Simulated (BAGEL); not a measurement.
# HF/STO-3G (density fitting with qzvpp-jkfit) run of B2H2F2 (SMILES BB(F)F)

Aim: the vertical electron affinity of B2H2F2 at HF/STO-3G (density fitting with qzvpp-jkfit), from 2 runs. 

The calculation is run with BAGEL 1.2.2.

3 further runs of the same task are left out: 1 that didn't finish, 2 set aside as unsound or not needed. Runs told in other sessions of the task aren't counted.

**1. The structure to begin with**

B2H2F2 has 6 atoms, charge 0, and is taken as a singlet. SMILES: `BB(F)F`. The shape is that of a GFN2-xTB optimisation.

Bond lengths: B1–B2 1.666 Å, B2–F3 1.327 Å, B2–F4 1.326 Å, B1–H5 1.168 Å, B1–H6 1.168 Å. Angles: B1–B2–F3 124.1°, B1–B2–F4 124.5°, F3–B2–F4 111.4°, B2–B1–H5 121.9°, B2–B1–H6 121.9°, H5–B1–H6 116.2°.

**2. A single-point energy at HF/STO-3G (density fitting with qzvpp-jkfit)**

input.json

```json
{ "bagel": [

{
  "title": "molecule",
  "basis": "sto-3g",
  "df_basis": "qzvpp-jkfit",
  "angstrom": "true",
  "geometry": [
    { "atom": "B", "xyz": [   -0.384060,    0.723310,   -0.312960 ] },
    { "atom": "B", "xyz": [    0.345050,   -0.650110,    0.286370 ] },
    { "atom": "F", "xyz": [    0.646000,   -1.713150,   -0.448520 ] },
    { "atom": "F", "xyz": [    0.700630,   -0.821130,    1.551970 ] },
    { "atom": "H", "xyz": [   -1.545580,    0.840870,   -0.348270 ] },
    { "atom": "H", "xyz": [    0.237960,    1.620200,   -0.728600 ] }
  ]
},
{
  "title": "hf"
},
{
  "title": "print",
  "file": "orbitals.molden",
  "orbitals": "true"
}

]}
```

Command:

```console
$ BAGEL_NUM_THREADS=1 BAGEL input.json > input.out
```

Log:

```text
* using 1 threads per process

  ===============================================================
  ===============================================================

  *** Geometry ***

  { "atom" : "B", "xyz" : [     -0.725768,      1.366858,     -0.591409 ] },
  { "atom" : "B", "xyz" : [      0.652050,     -1.228530,      0.541161 ] },
  { "atom" : "F", "xyz" : [      1.220763,     -3.237384,     -0.847580 ] },
  { "atom" : "F", "xyz" : [      1.323999,     -1.551711,      2.932798 ] },
  { "atom" : "H", "xyz" : [     -2.920723,      1.589014,     -0.658135 ] },
  { "atom" : "H", "xyz" : [      0.449679,      3.061734,     -1.376854 ] },

  Number of auxiliary basis functions:      340

  Since a DF basis is specified, we compute 2- and 3-index integrals:
    o Being stored without compression. Storage requirement is 0.001 GB

  Number of basis functions:       22
  Number of electrons      :       30

    * METHOD: MOLECULE                             0.07

  *** RHF ***

  === Nuclear Repulsion ===
    93.9485277830

      * DIIS with orbital gradients will be used.

  === RHF iteration (sto-3g) ===
      0       -245.95396697          0.02600426           0.01
      1       -246.05683560          0.00649411           0.01
      2       -246.06282874          0.00128964           0.01
      3       -246.06326617          0.00015293           0.01
      4       -246.06327286          0.00004938           0.01
      5       -246.06327358          0.00000850           0.01
      6       -246.06327360          0.00000168           0.01
      7       -246.06327360          0.00000019           0.01
      8       -246.06327360          0.00000004           0.01
      9       -246.06327360          0.00000001           0.01
     10       -246.06327360          0.00000000           0.01
    * SCF iteration converged.

    * Permanent dipole moment:
           (    0.127955,    -0.240929,     0.099015) a.u.

    * METHOD: HF                                   0.11

    * METHOD: PRINT                                0.00

  ===============================================================
```

Run time: 0.34 s. Hardware: 1 thread of Arm Neoverse V2, shared host.

**3. The doublet anion**

hf.json

```json
{ "bagel": [

{
  "title": "molecule",
  "basis": "sto-3g",
  "df_basis": "qzvpp-jkfit",
  "angstrom": true,
  "geometry": [
    { "atom": "B", "xyz": [   -0.384060,    0.723310,   -0.312960 ] },
    { "atom": "B", "xyz": [    0.345050,   -0.650110,    0.286370 ] },
    { "atom": "F", "xyz": [    0.646000,   -1.713150,   -0.448520 ] },
    { "atom": "F", "xyz": [    0.700630,   -0.821130,    1.551970 ] },
    { "atom": "H", "xyz": [   -1.545580,    0.840870,   -0.348270 ] },
    { "atom": "H", "xyz": [    0.237960,    1.620200,   -0.728600 ] }
  ]
},
{
  "title": "uhf",
  "charge": -1,
  "nopen": 1
},
{
  "title": "print",
  "file": "orbitals.molden",
  "orbitals": true
}

]}
```

Command:

```console
$ BAGEL_NUM_THREADS=1 BAGEL hf.json > hf.out
```

Log:

```text
* using 1 threads per process

  ===============================================================
  ===============================================================

  *** Geometry ***

  { "atom" : "B", "xyz" : [     -0.725768,      1.366858,     -0.591409 ] },
  { "atom" : "B", "xyz" : [      0.652050,     -1.228530,      0.541161 ] },
  { "atom" : "F", "xyz" : [      1.220763,     -3.237384,     -0.847580 ] },
  { "atom" : "F", "xyz" : [      1.323999,     -1.551711,      2.932798 ] },
  { "atom" : "H", "xyz" : [     -2.920723,      1.589014,     -0.658135 ] },
  { "atom" : "H", "xyz" : [      0.449679,      3.061734,     -1.376854 ] },

  Number of auxiliary basis functions:      340

  Since a DF basis is specified, we compute 2- and 3-index integrals:
    o Being stored without compression. Storage requirement is 0.001 GB

  Number of basis functions:       22
  Number of electrons      :       30

    * METHOD: MOLECULE                             0.07

  *** Open-shell HF ***

  === Nuclear Repulsion ===
    93.9485277830

      * DIIS with orbital gradients will be used.

  === UHF iteration (sto-3g) ===
      0       -245.80129655          0.04335362           0.01
      1       -245.87965993          0.00880395           0.01
      2       -245.88361929          0.00199597           0.01
      3       -245.88406342          0.00056380           0.01
      4       -245.88420517          0.00007805           0.01
      5       -245.88423639          0.00001601           0.01
      6       -245.88424195          0.00000443           0.01
      7       -245.88424288          0.00000192           0.01
      8       -245.88424307          0.00000044           0.01
      9       -245.88424307          0.00000005           0.01
     10       -245.88424307          0.00000002           0.01
     11       -245.88424307          0.00000001           0.01
     12       -245.88424307          0.00000000           0.01
    * SCF iteration converged.

    * S^2 (UHF) is 0.7615

    * Permanent dipole moment:
           (   -1.071618,     2.017622,    -0.881481) a.u.

    * METHOD: UHF                                  0.20

    * METHOD: PRINT                                0.00

  ===============================================================
```

Run time: 0.44 s. Hardware: 1 thread of Arm Neoverse V2, shared host.

**4. Outcome**

Level: HF/STO-3G (density fitting with qzvpp-jkfit).

| quantity | value |
| --- | --- |
| singlet B2H2F2: total energy | -246.06327 Eh |
| singlet B2H2F2: dipole moment | 0.74 D |
| singlet B2H2F2: HOMO energy | -10.22 eV |
| singlet B2H2F2: LUMO energy | 5.99 eV |
| singlet B2H2F2: HOMO–LUMO gap | 16.21 eV |
| doublet anion: total energy | -245.88424 Eh |
| doublet anion: ⟨S²⟩ | 0.761 |
| vertical electron affinity (to the doublet anion) | -4.872 eV |

The anion lies 4.87 eV (470 kJ/mol) above the neutral: the electron isn't bound at this level, and such a value depends on the basis. Without diffuse functions anions come out too high. Hartree–Fock misses the correlation that binds many anions. In a minimal basis such a difference can be off by several eV, whatever the method.
